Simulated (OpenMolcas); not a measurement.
**Li2H2O2 ((LiOH)2 ring), step by step**

We compute a single-point energy (UHF/ANO-RCC-VTZP), then the energy (CASSCF(10,10)/ANO-RCC-VTZP), then a single-point energy (CASPT2[IPEA 0.1](10,10)/ANO-RCC-VTZP) of Li2H2O2 ((LiOH)2 ring). 

The calculation is run with OpenMolcas 26.06.

1 further run of the same task is left out (it didn't finish).

**1. Starting point**

The species is Li2H2O2 (6 atoms), meant as a singlet with charge 0. The shape comes from GFN2-xTB, which is rough for such elements, and wasn't checked as a minimum.

Bond lengths: Li1–O2 1.747 Å, O2–Li3 1.747 Å, Li1–O4 1.748 Å, Li3–O4 1.748 Å, O2–H5 0.955 Å, O4–H6 0.955 Å. Angles: Li1–O2–Li3 79.6°, O2–Li1–O4 100.4°, O2–Li3–O4 100.4°, Li1–O4–Li3 79.6°, Li1–O2–H5 140.2°, Li3–O2–H5 140.2°, Li1–O4–H6 140.3°, Li3–O4–H6 140.2°.

**2. A single-point energy at UHF/ANO-RCC-VTZP (DKH2, RICD fitting, scramble 0.25) (run 1)**

Input file step1.input:

```
&GATEWAY
 BasisSet
 Li.ANO-RCC-VTZP....
 Li1 0.807460 -0.194960 0.749300 angstrom
 Li3 -0.805350 0.196950 -0.750290 angstrom
 End of Basis
 BasisSet
 O.ANO-RCC-VTZP....
 O2 -0.356790 1.105830 0.672450 angstrom
 O4 0.357390 -1.105580 -0.672660 angstrom
 End of Basis
 BasisSet
 H.ANO-RCC-VTZP....
 H5 -0.608920 1.893940 1.149240 angstrom
 H6 0.606200 -1.896180 -1.148040 angstrom
 End of Basis
 RICD

&SEWARD
 Relativistic = R02E00

&SCF
 UHF
 Scramble = 0.25
 PrOrbitals = 1 2
```

Command:

```
export MOLCAS_MEM=1860
pymolcas step1.input > step1.log
```

The log of the run:

```text
--- Start Module: gateway ---
[...]
--- Stop Module: gateway /rc=_RC_ALL_IS_WELL_ ---
--- Start Module: seward ---
[...]
      Basis functions          148
--- Stop Module: seward /rc=_RC_ALL_IS_WELL_ ---
[...]
--- Start Module: scf ---
[...]
       Convergence after  13 Iterations
[...]
::    Total SCF energy                               -166.1209835181
[...]
      Total spin, S                                     0.0000000000
[...]
      Total electronic charge=   24.000000
      Total            charge=   -0.000000
[...]
      Dipole Moment (debye):
      Origin of the operator (angstrom)=    0.0005    0.0003   -0.0002
                   X= -2.7986E-04               Y=  2.9416E-03               Z=  2.9030E-04           Total=  2.9691E-03
      Quadrupole Moment (debye*angstrom):
[...]
--- Stop Module: scf /rc=_RC_ALL_IS_WELL_ ---
[...]
```

It took 18 s on 1 thread of Arm Neoverse V1, shared host; peak memory 0.16 GiB.

**3. The energy at CASSCF(10,10)/ANO-RCC-VTZP (DKH2, RICD fitting) (run 2)**

Input file step2.input:

```
* H2Li2O2 CASSCF
&GATEWAY
BasisSet
Li.ANO-RCC-VTZP....
Li1 0.807460 -0.194960 0.749300 angstrom
Li3 -0.805350 0.196950 -0.750290 angstrom
End of Basis
BasisSet
O.ANO-RCC-VTZP....
O2 -0.356790 1.105830 0.672450 angstrom
O4 0.357390 -1.105580 -0.672660 angstrom
End of Basis
BasisSet
H.ANO-RCC-VTZP....
H5 -0.608920 1.893940 1.149240 angstrom
H6 0.606200 -1.896180 -1.148040 angstrom
End of Basis
RICD
&SEWARD
Relativistic=R02E00
&RASSCF
FileOrb=$CurrDir/step1.UnaOrb
Spin=1
Nactel=10 0 0
Inactive=7
Ras2=10
OrbListing=NoCore
```

Command:

```
export MOLCAS_MEM=1860
pymolcas step2.input > step2.log
```

The log of the run:

```text
--- Start Module: gateway ---
[...]
--- Stop Module: gateway /rc=_RC_ALL_IS_WELL_ ---
--- Start Module: seward ---
[...]
      Basis functions          148
--- Stop Module: seward /rc=_RC_ALL_IS_WELL_ ---
[...]
--- Start Module: rasscf ---
[...]
      Number of active orbitals                 10
[...]
      Spin quantum number                      0.0
[...]
      Active orbitals                           10
[...]
      Number of CSFs                         19404
[...]
      Number of root(s) required                 1
[...]
 ###    WARNING: Large orbital rotation.                                     ###
 ###############################################################################
      Molecular orbital   9 of symmetry 1 MO space 2  weight is    0.384886
[...]
 ###    WARNING: Large orbital rotation.                                     ###
 ###############################################################################
      Molecular orbital  17 of symmetry 1 MO space 2  weight is    0.369941
[...]
 ###    WARNING: Large orbital rotation.                                     ###
 ###############################################################################
      Molecular orbital   7 of symmetry 1 MO space 1  weight is    0.473929
[...]
      Convergence after 31 iterations
[...]
      printout of CI-coefficients larger than  0.05 for root  1
      energy=    -166.267144
      conf/sym  1111111111     Coeff  Weight
             1  2222200000  -0.97207 0.94492
           111  2220200020   0.05045 0.00255
           176  2202200002   0.06507 0.00423
           207  2022220000   0.07334 0.00538
           239  0222202000   0.05495 0.00302
      Natural orbitals and occupation numbers for root  1
      sym 1:   1.975665   1.977226   1.977396   1.980211   1.976035   0.023171   0.024565   0.024579   0.018734   0.022418
      ************************************************************************************************************************
      *                                                    Final results                                                     *
[...]
::    RASSCF root number  1 Total energy:   -166.26714360
[...]
      Total electronic charge=   24.000000
      Total            charge=   -0.000000
[...]
      Dipole Moment (debye):
      Origin of the operator (angstrom)=    0.0005    0.0003   -0.0002
                   X=  6.8264E-03               Y= -2.2432E-02               Z= -1.4196E-02           Total=  2.7411E-02
      Quadrupole Moment (debye*angstrom):
[...]
--- Stop Module: rasscf /rc=_RC_ALL_IS_WELL_ ---
[...]
```

Run time: 49 s. Hardware: 1 thread of Arm Neoverse V1, shared host; peak memory 0.16 GiB.

**4. The energy at CASPT2[IPEA 0.1](10,10)/ANO-RCC-VTZP (DKH2, RICD fitting, ipea shift 0.1 Eh, pt2 variant SS, real shift 0.3 Eh) (run 3)**

Input file step3.inp:

```
>>> EXPORT MOLCAS_PRINT=2

&gateway
  basisset
  Li.ANO-RCC-VTZP....
  Li1 0.807460 -0.194960 0.749300 angstrom
  Li3 -0.805350 0.196950 -0.750290 angstrom
  End of Basis
  basisset
  O.ANO-RCC-VTZP....
  O2 -0.356790 1.105830 0.672450 angstrom
  O4 0.357390 -1.105580 -0.672660 angstrom
  End of Basis
  basisset
  H.ANO-RCC-VTZP....
  H5 -0.608920 1.893940 1.149240 angstrom
  H6 0.606200 -1.896180 -1.148040 angstrom
  End of Basis
  ricd

&seward
  relativistic=R02E00

&rasscf
  fileorb=$CurrDir/step2.RasOrb
  spin=1
  nactel=10 0 0
  inactive=7
  ras2=10
  orblisting=NoCore

&caspt2
  ipea=0.1
  shift=0.3
```

Command:

```
export MOLCAS_MEM=1860
pymolcas step3.inp > step3.log
```

The log of the run:

```text
--- Start Module: gateway ---
[...]
--- Stop Module: gateway /rc=_RC_ALL_IS_WELL_ ---
[...]
      Basis functions          148
[...]
--- Start Module: rasscf ---
[...]
      Number of active orbitals                 10
[...]
      Spin quantum number                      0.0
[...]
      Active orbitals                           10
[...]
      Number of CSFs                         19404
[...]
      Number of root(s) required                 1
[...]
      Convergence after  7 iterations
[...]
      printout of CI-coefficients larger than  0.05 for root  1
      energy=    -166.267144
      conf/sym  1111111111     Coeff  Weight
             1  2222200000   0.97207 0.94492
           111  2220200020  -0.05044 0.00254
           176  2202200002  -0.06507 0.00423
           207  2022220000  -0.07333 0.00538
           239  0222202000  -0.05781 0.00334
      Natural orbitals and occupation numbers for root  1
      sym 1:   1.975665   1.977224   1.977395   1.980209   1.976034   0.023172   0.024566   0.024579   0.018735   0.022419
      ************************************************************************************************************************
      *                                                    Final results                                                     *
[...]
::    RASSCF root number  1 Total energy:   -166.26714362
[...]
      Total electronic charge=   24.000000
      Total            charge=   -0.000000
[...]
      Dipole Moment (debye):
      Origin of the operator (angstrom)=    0.0005    0.0003   -0.0002
                   X=  7.0140E-03               Y= -2.2531E-02               Z= -1.4346E-02           Total=  2.7616E-02
      Quadrupole Moment (debye*angstrom):
[...]
--- Stop Module: rasscf /rc=_RC_ALL_IS_WELL_ ---
[...]
--- Start Module: caspt2 ---
[...]
      E2 (Variational):          -0.3842328160
      Total energy:            -166.6513764370
[...]
      Reference weight:           0.93125
[...]
::    CASPT2 Root  1     Total energy:   -166.65137644
[...]
--- Stop Module: caspt2 /rc=_RC_ALL_IS_WELL_ ---
[...]
```

It took 39 s on 1 thread of Arm Neoverse V1, shared host; peak memory 0.3 GiB.

**5. Results**

| quantity | value |
| --- | --- |
| run 1, UHF/ANO-RCC-VTZP: total energy | -166.12098 Eh |
| run 1, UHF/ANO-RCC-VTZP: dipole moment | 0.00 D |
| run 1, UHF/ANO-RCC-VTZP: HOMO energy | -10.88 eV |
| run 1, UHF/ANO-RCC-VTZP: LUMO energy | 0.83 eV |
| run 1, UHF/ANO-RCC-VTZP: HOMO–LUMO gap | 11.71 eV |
| run 2, CASSCF(10,10)/ANO-RCC-VTZP: total energy | -166.26714 Eh |
| run 2, CASSCF(10,10)/ANO-RCC-VTZP: dipole moment (CASSCF density) | 0.03 D |
| run 3, CASPT2[IPEA 0.1](10,10)/ANO-RCC-VTZP: total energy | -166.65138 Eh |
| run 3, CASPT2[IPEA 0.1](10,10)/ANO-RCC-VTZP: dipole moment (CASSCF density) | 0.03 D |

What this shows: Mulliken charges (run 1, UHF/ANO-RCC-VTZP) run from -0.71 on O4 to +0.52 on Li1. Mulliken charges (run 2, CASSCF(10,10)/ANO-RCC-VTZP) run from -0.68 on O4 to +0.51 on Li1. Mulliken charges (run 3, CASPT2[IPEA 0.1](10,10)/ANO-RCC-VTZP) of the CASSCF density run from -0.68 on O4 to +0.51 on Li1.
